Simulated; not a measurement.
# C4H13FN2Si: molecular dynamics

Aim: follow the molecule's vibrations and see whether its bonds hold. The start is relaxed first. Runs: 118 steps of 1 fs under a Langevin thermostat at 500 K; 149 steps of 0.5 fs under a Langevin thermostat at 2000 K. SMILES of the start: CN(C)[SiH](F)N(C)C.

Program: an electronic-structure code. Level of theory: RKS B3LYP-D4/6-31G. These are calculated values, not measurements.

### 1 The system as given

Bond lengths (14 of 20 bonds, heavy atoms first): Si1–F2 1.590 Å, Si1–N3 1.820 Å, N3–C4 1.470 Å, N3–C8 1.470 Å, Si1–N12 1.819 Å, N12–C13 1.470 Å, N12–C17 1.470 Å, C4–H5 1.110 Å, C4–H6 1.110 Å, C4–H7 1.110 Å, C8–H9 1.110 Å, C8–H10 1.110 Å, C8–H11 1.110 Å, C13–H14 1.110 Å. Angles (14 of 36 angles, heavy atoms first): F2–Si1–N3 109.5°, F2–Si1–N12 109.5°, N3–Si1–N12 109.5°, Si1–N3–C4 120.0°, Si1–N3–C8 120.0°, C4–N3–C8 120.0°, Si1–N12–C13 120.0°, Si1–N12–C17 120.0°, C13–N12–C17 120.0°, F2–Si1–H21 109.5°, N3–Si1–H21 109.5°, N12–Si1–H21 109.5°, N3–C4–H5 109.5°, N3–C4–H6 109.5°.

Its coordinates follow in the input file.

### 2 Preparing the start

input.yaml

```yaml
crystal:
  periodic: [false, false, false]
  atoms:
    - { symbol: Si, position_ang: [0.0, 0.0, 0.0] }
    - { symbol: F, position_ang: [0.0, 0.0, 1.59] }
    - { symbol: "N", position_ang: [1.7163, 0.0, -0.6061] }
    - { symbol: C, position_ang: [2.4072, -1.273, -0.8567] }
    - { symbol: H, position_ang: [1.7433, -1.947, -1.4373] }
    - { symbol: H, position_ang: [3.3364, -1.083, -1.4334] }
    - { symbol: H, position_ang: [2.6645, -1.7518, 0.1112] }
    - { symbol: C, position_ang: [2.4114, 1.273, -0.8449] }
    - { symbol: H, position_ang: [3.0382, 1.1875, -1.757] }
    - { symbol: H, position_ang: [1.6647, 2.0824, -0.9844] }
    - { symbol: H, position_ang: [3.0569, 1.5118, 0.0259] }
    - { symbol: "N", position_ang: [-0.8572, 1.4851, -0.6061] }
    - { symbol: C, position_ang: [-2.2719, 1.4087, -0.9981] }
    - { symbol: H, position_ang: [-2.8245, 0.7784, -0.2704] }
    - { symbol: H, position_ang: [-2.7088, 2.429, -1.0098] }
    - { symbol: H, position_ang: [-2.3521, 0.9607, -2.0106] }
    - { symbol: C, position_ang: [-0.1354, 2.762, -0.7039] }
    - { symbol: H, position_ang: [-0.2436, 3.1711, -1.73] }
    - { symbol: H, position_ang: [-0.5567, 3.4827, 0.0276] }
    - { symbol: H, position_ang: [0.9399, 2.5975, -0.4831] }
    - { symbol: H, position_ang: [-0.6877, -1.1914, -0.4862] }
basis:
  gaussian: { orbitals: "6-31G" }
hamiltonian:
  xc: b3lyp
  dispersion: d4
relax:
  f_tol: 0.02
  max_steps: 40
```

Run with:

```console
$ dft run input.yaml --threads 2 --pin off --max-ram 3072MiB --backend cpu --events-out ev --progress --plain --runs-dir out
```

Standard output (excerpt; [...] marks lines left out):

```text
Warning: RAYON_NUM_THREADS=2 ignored (pool sized by the plan → 2); use --threads N
[...]
Functional definition: B3LYP
[...]
1530 factors; integrals over basis functions are off by at most 2.7e-4 eV
[...]
mean field -17931.30400121 eV, -658.9632677699 hartree, gradient 6.8e-5 eV, S^2 0.000000; 0 other end points of the search recorded, 0 dependent functions left out
[...]
reference -17931.30427793 eV, -658.9632779393 hartree; 37, 37 occupied and 65, 65 virtual orbitals, 1530 factors
relax step   1: F+E_penalty+E_count = -17932.13630442 eV  Δ(F+E_penalty+E_count) = +0.000e0 eV  max|allowed force component| = 5.029e0 eV/Å  Δτ_max = 0.0000 Å  (26 SCF iters, accepted)
[...]
relax step   4: F+E_penalty+E_count = -17933.85366716 eV  Δ(F+E_penalty+E_count) = -1.394e-1 eV  max|allowed force component| = 4.552e-1 eV/Å  Δτ_max = 0.1999 Å  (27 SCF iters, accepted)
[...]
relax step   7: F+E_penalty+E_count = -17934.00784113 eV  Δ(F+E_penalty+E_count) = -4.103e-2 eV  max|allowed force component| = 2.017e-1 eV/Å  Δτ_max = 0.1833 Å  (26 SCF iters, accepted)
[...]
relax step  10: F+E_penalty+E_count = -17934.08305963 eV  Δ(F+E_penalty+E_count) = -2.124e-2 eV  max|allowed force component| = 1.806e-1 eV/Å  Δτ_max = 0.1950 Å  (26 SCF iters, accepted)
[...]
relax step  13: F+E_penalty+E_count = -17934.11405279 eV  Δ(F+E_penalty+E_count) = -1.003e-2 eV  max|allowed force component| = 7.695e-2 eV/Å  Δτ_max = 0.1433 Å  (27 SCF iters, accepted)
[...]
relax step  14: F+E_penalty+E_count = -17934.11940646 eV  Δ(F+E_penalty+E_count) = -5.354e-3 eV  max|allowed force component| = 1.147e-1 eV/Å  Δτ_max = 0.1647 Å  (25 SCF iters, accepted)
[...]
relax step  15: F+E_penalty+E_count = -17934.12358690 eV  Δ(F+E_penalty+E_count) = -4.180e-3 eV  max|allowed force component| = 8.482e-2 eV/Å  Δτ_max = 0.0881 Å  (24 SCF iters, accepted)
[...]
1530 factors; integrals over basis functions are off by at most 1.5e-4 eV
```

### 3 More of the same log: start relaxed

The log, continued:

```text
mean field -17933.31738066 eV, -659.0372581000 hartree, gradient 1.1e-5 eV, S^2 0.000000; 0 other end points of the search recorded, 0 dependent functions left out
the calculation of the forces begins
reference -17933.31765165 eV, -659.0372680587 hartree; 37, 37 occupied and 65, 65 virtual orbitals, 1530 factors
relax step  16: F+E_penalty+E_count = -17934.13115191 eV  Δ(F+E_penalty+E_count) = -7.565e-3 eV  max|allowed force component| = 1.859e-1 eV/Å  Δτ_max = 0.1949 Å  (27 SCF iters, accepted)
these checks for a lower state are left out or cut short: starts, cluster_reference, orbital_swaps, neighbouring_geometries, increment
1530 factors; integrals over basis functions are off by at most 1.5e-4 eV
mean field -17933.32287638 eV, -659.0374600643 hartree, gradient 6.4e-5 eV, S^2 0.000000; 0 other end points of the search recorded, 0 dependent functions left out
the calculation of the forces begins
reference -17933.32314702 eV, -659.0374700100 hartree; 37, 37 occupied and 65, 65 virtual orbitals, 1530 factors
relax step  17: F+E_penalty+E_count = -17934.13757237 eV  Δ(F+E_penalty+E_count) = -6.420e-3 eV  max|allowed force component| = 1.607e-1 eV/Å  Δτ_max = 0.0936 Å  (24 SCF iters, accepted)
these checks for a lower state are left out or cut short: starts, cluster_reference, orbital_swaps, neighbouring_geometries, increment
1530 factors; integrals over basis functions are off by at most 1.5e-4 eV
mean field evaluation 128: about -17933.3310 eV, gradient 2.6e-5 eV
mean field -17933.33103977 eV, -659.0377600630 hartree, gradient 2.6e-5 eV, S^2 0.000000; 0 other end points of the search recorded, 0 dependent functions left out
the calculation of the forces begins
reference -17933.33130979 eV, -659.0377699861 hartree; 37, 37 occupied and 65, 65 virtual orbitals, 1530 factors
relax step  18: F+E_penalty+E_count = -17934.14822948 eV  Δ(F+E_penalty+E_count) = -1.066e-2 eV  max|allowed force component| = 2.270e-1 eV/Å  Δτ_max = 0.1967 Å  (26 SCF iters, accepted)
these checks for a lower state are left out or cut short: starts, cluster_reference, orbital_swaps, neighbouring_geometries, increment
1530 factors; integrals over basis functions are off by at most 1.5e-4 eV
mean field -17933.33704192 eV, -659.0379806381 hartree, gradient 7.8e-6 eV, S^2 0.000000; 0 other end points of the search recorded, 0 dependent functions left out
the calculation of the forces begins
reference -17933.33731176 eV, -659.0379905547 hartree; 37, 37 occupied and 65, 65 virtual orbitals, 1530 factors
relax step  19: F+E_penalty+E_count = -17934.15653804 eV  Δ(F+E_penalty+E_count) = -8.309e-3 eV  max|allowed force component| = 2.443e-1 eV/Å  Δτ_max = 0.1408 Å  (27 SCF iters, accepted)
these checks for a lower state are left out or cut short: starts, cluster_reference, orbital_swaps, neighbouring_geometries, increment
1530 factors; integrals over basis functions are off by at most 1.5e-4 eV
mean field -17933.34523503 eV, -659.0382817294 hartree, gradient 9.5e-6 eV, S^2 0.000000; 0 other end points of the search recorded, 0 dependent functions left out
the calculation of the forces begins
reference -17933.34550458 eV, -659.0382916353 hartree; 37, 37 occupied and 65, 65 virtual orbitals, 1530 factors
relax step  20: F+E_penalty+E_count = -17934.16736088 eV  Δ(F+E_penalty+E_count) = -1.082e-2 eV  max|allowed force component| = 2.892e-1 eV/Å  Δτ_max = 0.1754 Å  (27 SCF iters, accepted)
these checks for a lower state are left out or cut short: starts, cluster_reference, orbital_swaps, neighbouring_geometries, increment
1530 factors; integrals over basis functions are off by at most 1.5e-4 eV
mean field -17933.35391886 eV, -659.0386008543 hartree, gradient 8.7e-6 eV, S^2 0.000000; 0 other end points of the search recorded, 0 dependent functions left out
the calculation of the forces begins
reference -17933.35418839 eV, -659.0386107593 hartree; 37, 37 occupied and 65, 65 virtual orbitals, 1530 factors
relax step  21: F+E_penalty+E_count = -17934.17776453 eV  Δ(F+E_penalty+E_count) = -1.040e-2 eV  max|allowed force component| = 3.470e-1 eV/Å  Δτ_max = 0.1691 Å  (27 SCF iters, accepted)
these checks for a lower state are left out or cut short: starts, cluster_reference, orbital_swaps, neighbouring_geometries, increment
1530 factors; integrals over basis functions are off by at most 1.5e-4 eV
mean field -17933.36289194 eV, -659.0389306088 hartree, gradient 6.6e-5 eV, S^2 0.000000; 0 other end points of the search recorded, 0 dependent functions left out
the calculation of the forces begins
reference -17933.36316190 eV, -659.0389405298 hartree; 37, 37 occupied and 65, 65 virtual orbitals, 1530 factors
relax step  22: F+E_penalty+E_count = -17934.18782752 eV  Δ(F+E_penalty+E_count) = -1.006e-2 eV  max|allowed force component| = 2.660e-1 eV/Å  Δτ_max = 0.1276 Å  (25 SCF iters, accepted)
these checks for a lower state are left out or cut short: starts, cluster_reference, orbital_swaps, neighbouring_geometries, increment
1530 factors; integrals over basis functions are off by at most 1.5e-4 eV
mean field evaluation 160: about -17933.3696 eV, gradient 7.4e-5 eV
mean field -17933.36963062 eV, -659.0391782506 hartree, gradient 7.4e-5 eV, S^2 0.000000; 0 other end points of the search recorded, 0 dependent functions left out
the calculation of the forces begins
reference -17933.36990112 eV, -659.0391881913 hartree; 37, 37 occupied and 65, 65 virtual orbitals, 1530 factors
relax step  23: F+E_penalty+E_count = -17934.19561337 eV  Δ(F+E_penalty+E_count) = -7.786e-3 eV  max|allowed force component| = 1.774e-1 eV/Å  Δτ_max = 0.1306 Å  (24 SCF iters, accepted)
these checks for a lower state are left out or cut short: starts, cluster_reference, orbital_swaps, neighbouring_geometries, increment
1530 factors; integrals over basis functions are off by at most 1.5e-4 eV
mean field -17933.37146802 eV, -659.0392457738 hartree, gradient 6.7e-5 eV, S^2 0.000000; 0 other end points of the search recorded, 0 dependent functions left out
the calculation of the forces begins
reference -17933.37173875 eV, -659.0392557231 hartree; 37, 37 occupied and 65, 65 virtual orbitals, 1530 factors
relax step  24: F+E_penalty+E_count = -17934.19868633 eV  Δ(F+E_penalty+E_count) = -3.073e-3 eV  max|allowed force component| = 9.505e-2 eV/Å  Δτ_max = 0.0939 Å  (25 SCF iters, accepted)
these checks for a lower state are left out or cut short: starts, cluster_reference, orbital_swaps, neighbouring_geometries, increment
1530 factors; integrals over basis functions are off by at most 1.5e-4 eV
mean field -17933.37299803 eV, -659.0393020008 hartree, gradient 7.2e-5 eV, S^2 0.000000; 0 other end points of the search recorded, 0 dependent functions left out
the calculation of the forces begins
reference -17933.37326881 eV, -659.0393119518 hartree; 37, 37 occupied and 65, 65 virtual orbitals, 1530 factors
relax step  25: F+E_penalty+E_count = -17934.19970367 eV  Δ(F+E_penalty+E_count) = -1.017e-3 eV  max|allowed force component| = 3.049e-2 eV/Å  Δτ_max = 0.0273 Å  (25 SCF iters, accepted)
these checks for a lower state are left out or cut short: starts, cluster_reference, orbital_swaps, neighbouring_geometries, increment
1530 factors; integrals over basis functions are off by at most 1.4e-4 eV
mean field -17933.37309494 eV, -659.0393055623 hartree, gradient 1.5e-5 eV, S^2 0.000000; 0 other end points of the search recorded, 0 dependent functions left out
the calculation of the forces begins
reference -17933.37336571 eV, -659.0393155127 hartree; 37, 37 occupied and 65, 65 virtual orbitals, 1530 factors
relax step  26: F+E_penalty+E_count = -17934.19980299 eV  Δ(F+E_penalty+E_count) = -9.933e-5 eV  max|allowed force component| = 8.783e-3 eV/Å  Δτ_max = 0.0118 Å  (22 SCF iters, accepted)
1530 factors; integrals over basis functions are off by at most 1.4e-4 eV
mean field evaluation 192: about -17933.3731 eV, gradient 3.7e-4 eV
mean field -17933.37309494 eV, -659.0393055623 hartree, gradient 1.5e-5 eV, S^2 0.000000; 1 other end points of the search recorded, 0 dependent functions left out
the calculation of the forces begins
reference -17933.37336571 eV, -659.0393155127 hartree; 37, 37 occupied and 65, 65 virtual orbitals, 1530 factors
Total energy: -17934.20007376 eV, -659.0696964732 hartree
Atom 0 at     0.345118     0.474375     0.400292 Å, force    -0.003298     0.000495    -0.003848 eV/Å
Atom 1 at     0.953872     1.305441     1.763743 Å, force     0.002717     0.002655     0.003560 eV/Å
Atom 2 at     1.537117    -0.114325    -0.729011 Å, force     0.001509    -0.001578     0.001747 eV/Å
Atom 3 at     2.042778    -1.487168    -0.695196 Å, force    -0.000803     0.000282    -0.000643 eV/Å
Atom 4 at     1.436472    -2.097329    -0.018781 Å, force    -0.000321    -0.000241     0.000440 eV/Å
Atom 5 at     1.999656    -1.940592    -1.695908 Å, force    -0.000073    -0.000381    -0.000855 eV/Å
Atom 6 at     3.086900    -1.527736    -0.349671 Å, force     0.000319     0.000348     0.000180 eV/Å
Atom 7 at     2.262729     0.782696    -1.632076 Å, force    -0.000713     0.001807    -0.000928 eV/Å
Atom 8 at     2.213317     0.413883    -2.666942 Å, force     0.000294     0.000890     0.000654 eV/Å
Atom 9 at     1.815229     1.779294    -1.599044 Å, force     0.000111    -0.001681    -0.000153 eV/Å
Atom 10 at     3.323191     0.866024    -1.350658 Å, force    -0.001053    -0.000747     0.000543 eV/Å
Atom 11 at    -0.618833     1.701925    -0.396363 Å, force    -0.001562    -0.001176     0.004585 eV/Å
Atom 12 at    -1.136369     1.505892    -1.751061 Å, force     0.000543     0.001400    -0.008783 eV/Å
Atom 13 at    -0.701239     0.607195    -2.197237 Å, force    -0.000053    -0.000345     0.001004 eV/Å
Atom 14 at    -2.232833     1.400387    -1.756260 Å, force     0.001853     0.000967     0.002499 eV/Å
Atom 15 at    -0.878975     2.362390    -2.392254 Å, force    -0.000338    -0.000655    -0.000676 eV/Å
Atom 16 at    -1.107875     2.907837     0.275236 Å, force    -0.002191     0.004357     0.001805 eV/Å
Atom 17 at    -0.848272     3.804060    -0.307869 Å, force    -0.000703    -0.002808    -0.000927 eV/Å
Atom 18 at    -2.202732     2.889596     0.395467 Å, force     0.001599    -0.001995    -0.000392 eV/Å
Atom 19 at    -0.647280     2.998877     1.260259 Å, force     0.001540    -0.000742     0.000417 eV/Å
Atom 20 at    -0.301071    -0.749022     0.980034 Å, force     0.000622    -0.000853    -0.000229 eV/Å
Dipole moment:    -0.095751    -0.158820    -0.525332 e Å
```

Wall time 5.7 min (2 threads of Intel Xeon at 2.50GHz (Skylake/Cascade Lake), shared host); peak memory 0.34 GiB.

Step by step:

| step | energy from step 1 (eV) | largest force component (eV/Å) |
| --- | --- | --- |
| 1 | 0.0000 | 5.0286 |
| 2 | -1.2202 | 2.8329 |
| 3 | -1.5780 | 0.8236 |
| 4 | -1.7174 | 0.4552 |
| 5 | -1.7849 | 0.2211 |
| 6 | -1.8305 | 0.2024 |
| 7 | -1.8715 | 0.2017 |
| 8 | -1.8933 | 0.5049 |
| 9 | -1.9255 | 0.4744 |
| 10 | -1.9468 | 0.1806 |
| 11 | -1.9574 | 0.2842 |
| 12 | -1.9677 | 0.1615 |
| 13 | -1.9777 | 0.0769 |
| 14 | -1.9831 | 0.1147 |
| 15 | -1.9873 | 0.0848 |
| 16 | -1.9948 | 0.1859 |
| 17 | -2.0013 | 0.1607 |
| 18 | -2.0119 | 0.2270 |
| 19 | -2.0202 | 0.2443 |
| 20 | -2.0311 | 0.2892 |
| 21 | -2.0415 | 0.3470 |
| 22 | -2.0515 | 0.2660 |
| 23 | -2.0593 | 0.1774 |
| 24 | -2.0624 | 0.0951 |
| 25 | -2.0634 | 0.0305 |
| 26 | -2.0635 | 0.0088 |

Step 1 is the start.

After: Bond lengths (14 of 20 bonds, heavy atoms first): Si1–F2 1.709 Å, Si1–N3 1.744 Å, N3–C4 1.463 Å, N3–C8 1.465 Å, Si1–N12 1.752 Å, N12–C13 1.463 Å, N12–C17 1.464 Å, C4–H5 1.094 Å, C4–H6 1.099 Å, C4–H7 1.101 Å, C8–H9 1.100 Å, C8–H10 1.093 Å, C8–H11 1.100 Å, C13–H14 1.094 Å. Angles (14 of 36 angles, heavy atoms first): F2–Si1–N3 115.9°, F2–Si1–N12 102.6°, N3–Si1–N12 108.5°, Si1–N3–C4 122.5°, Si1–N3–C8 122.1°, C4–N3–C8 114.7°, Si1–N12–C13 121.4°, Si1–N12–C17 123.5°, C13–N12–C17 114.6°, F2–Si1–H21 104.0°, N3–Si1–H21 105.6°, N12–Si1–H21 120.7°, N3–C4–H5 110.2°, N3–C4–H6 110.6°.

### 4 Run 1

118 steps of 1 fs under a Langevin thermostat at 500 K, from the relaxed start.

input.yaml

```yaml
crystal:
  periodic: [false, false, false]
  atoms:
    - { symbol: Si, position_ang: [0.345118, 0.474375, 0.400292] }
    - { symbol: F, position_ang: [0.953872, 1.305441, 1.763743] }
    - { symbol: "N", position_ang: [1.537117, -0.114325, -0.729011] }
    - { symbol: C, position_ang: [2.042778, -1.487168, -0.695196] }
    - { symbol: H, position_ang: [1.436472, -2.097329, -0.018781] }
    - { symbol: H, position_ang: [1.999656, -1.940592, -1.695908] }
    - { symbol: H, position_ang: [3.0869, -1.527736, -0.349671] }
    - { symbol: C, position_ang: [2.262729, 0.782696, -1.632076] }
    - { symbol: H, position_ang: [2.213317, 0.413883, -2.666942] }
    - { symbol: H, position_ang: [1.815229, 1.779294, -1.599044] }
    - { symbol: H, position_ang: [3.323191, 0.866024, -1.350658] }
    - { symbol: "N", position_ang: [-0.618833, 1.701925, -0.396363] }
    - { symbol: C, position_ang: [-1.136369, 1.505892, -1.751061] }
    - { symbol: H, position_ang: [-0.701239, 0.607195, -2.197237] }
    - { symbol: H, position_ang: [-2.232833, 1.400387, -1.75626] }
    - { symbol: H, position_ang: [-0.878975, 2.36239, -2.392254] }
    - { symbol: C, position_ang: [-1.107875, 2.907837, 0.275236] }
    - { symbol: H, position_ang: [-0.848272, 3.80406, -0.307869] }
    - { symbol: H, position_ang: [-2.202732, 2.889596, 0.395467] }
    - { symbol: H, position_ang: [-0.64728, 2.998877, 1.260259] }
    - { symbol: H, position_ang: [-0.301071, -0.749022, 0.980034] }
basis:
  gaussian: { orbitals: "6-31G" }
hamiltonian:
  xc: b3lyp
  dispersion: d4
md:
  timestep: 1.0
  n_steps: 118
  ensemble: nvt_langevin
  temperature: 500.0
  initial_velocities: maxwell_boltzmann
  seed: 380777
  friction: 0.001
```

Run with:

```console
$ dft run input.yaml --threads 2 --pin off --max-ram 3072MiB --backend cpu --events-out ev --progress --plain --runs-dir out
```

Standard output (excerpt; [...] marks lines left out):

```text
Warning: RAYON_NUM_THREADS=2 ignored (pool sized by the plan → 2); use --threads N
[...]
[... 1 set-up line as earlier in the session ...]
[...]
1533 factors; integrals over basis functions are off by at most 1.4e-4 eV
[...]
mean field -17933.37306975 eV, -659.0393046365 hartree, gradient 7.5e-5 eV, S^2 0.000000; 0 other end points of the search recorded, 0 dependent functions left out
[...]
reference -17933.37334061 eV, -659.0393145905 hartree; 37, 37 occupied and 65, 65 virtual orbitals, 1533 factors
md step     0: t =     0.00 fs  T =   476.2 K  F+E_penalty+E_count = -17934.19977779 eV  E_kin = 1.292600 eV  (26 SCF iters)
[...]
md step    14: t =    14.00 fs  T =   251.9 K  F+E_penalty+E_count = -17933.59270560 eV  E_kin = 0.683639 eV  (25 SCF iters, 3 dispersion substeps)
[...]
md step    28: t =    28.00 fs  T =   181.5 K  F+E_penalty+E_count = -17933.48113760 eV  E_kin = 0.492549 eV  (25 SCF iters, 3 dispersion substeps)
[...]
md step    42: t =    42.00 fs  T =   223.4 K  F+E_penalty+E_count = -17933.55908128 eV  E_kin = 0.606429 eV  (27 SCF iters, 3 dispersion substeps)
[...]
md step    55: t =    55.00 fs  T =   259.1 K  F+E_penalty+E_count = -17933.67249327 eV  E_kin = 0.703300 eV  (28 SCF iters, 3 dispersion substeps)
md step    56: t =    56.00 fs  T =   204.5 K  F+E_penalty+E_count = -17933.53507824 eV  E_kin = 0.555041 eV  (27 SCF iters, 3 dispersion substeps)
```

### 5 The log goes on: dynamics from the start

The log, continued (excerpt; [...] marks lines left out):

```text
md step    57: t =    57.00 fs  T =   187.4 K  F+E_penalty+E_count = -17933.47202932 eV  E_kin = 0.508792 eV  (28 SCF iters, 3 dispersion substeps)
[...]
md step    72: t =    72.00 fs  T =   162.3 K  F+E_penalty+E_count = -17933.40801296 eV  E_kin = 0.440432 eV  (28 SCF iters, 3 dispersion substeps)
[...]
md step    87: t =    87.00 fs  T =   250.9 K  F+E_penalty+E_count = -17933.64857637 eV  E_kin = 0.681151 eV  (26 SCF iters, 3 dispersion substeps)
[...]
md step   102: t =   102.00 fs  T =   236.3 K  F+E_penalty+E_count = -17933.60864397 eV  E_kin = 0.641354 eV  (28 SCF iters, 3 dispersion substeps)
[...]
md step   117: t =   117.00 fs  T =   218.5 K  F+E_penalty+E_count = -17933.50431516 eV  E_kin = 0.593018 eV  (25 SCF iters, 3 dispersion substeps)
[...]
Atom 11 at    -0.715982     1.676422    -0.367067 Å, force    -0.540978    -0.768328    -0.787148 eV/Å
Atom 12 at    -1.092822     1.356070    -1.791618 Å, force     1.443085    -0.155024     0.594633 eV/Å
Atom 13 at    -0.648561     0.384904    -2.020730 Å, force    -0.069282    -0.113955    -0.207466 eV/Å
Atom 14 at    -2.148893     1.301326    -2.035131 Å, force    -0.529338     0.102403     0.535368 eV/Å
Atom 15 at    -0.632960     2.074267    -2.479516 Å, force     0.008681     0.212770    -0.027364 eV/Å
Atom 16 at    -1.347523     2.894861     0.152911 Å, force     2.181945     0.459929     1.209083 eV/Å
Atom 17 at    -0.894658     3.824659    -0.281151 Å, force    -0.197934    -0.561741     0.084588 eV/Å
Atom 18 at    -2.402986     2.966282     0.022239 Å, force    -1.118166    -0.358200    -0.328808 eV/Å
Atom 19 at    -1.138924     2.933427     1.243771 Å, force    -0.171154     0.155426    -0.442675 eV/Å
Atom 20 at    -0.222790    -0.776955     1.133603 Å, force    -0.136433     0.363276    -0.169535 eV/Å
Dipole moment:    -0.265750    -0.104163    -0.605387 e Å
```

Wall time 25 min (2 threads of Intel Xeon at 2.50GHz (Skylake/Cascade Lake), shared host); peak memory 0.34 GiB.

(Part 1 of 2 ends here.)
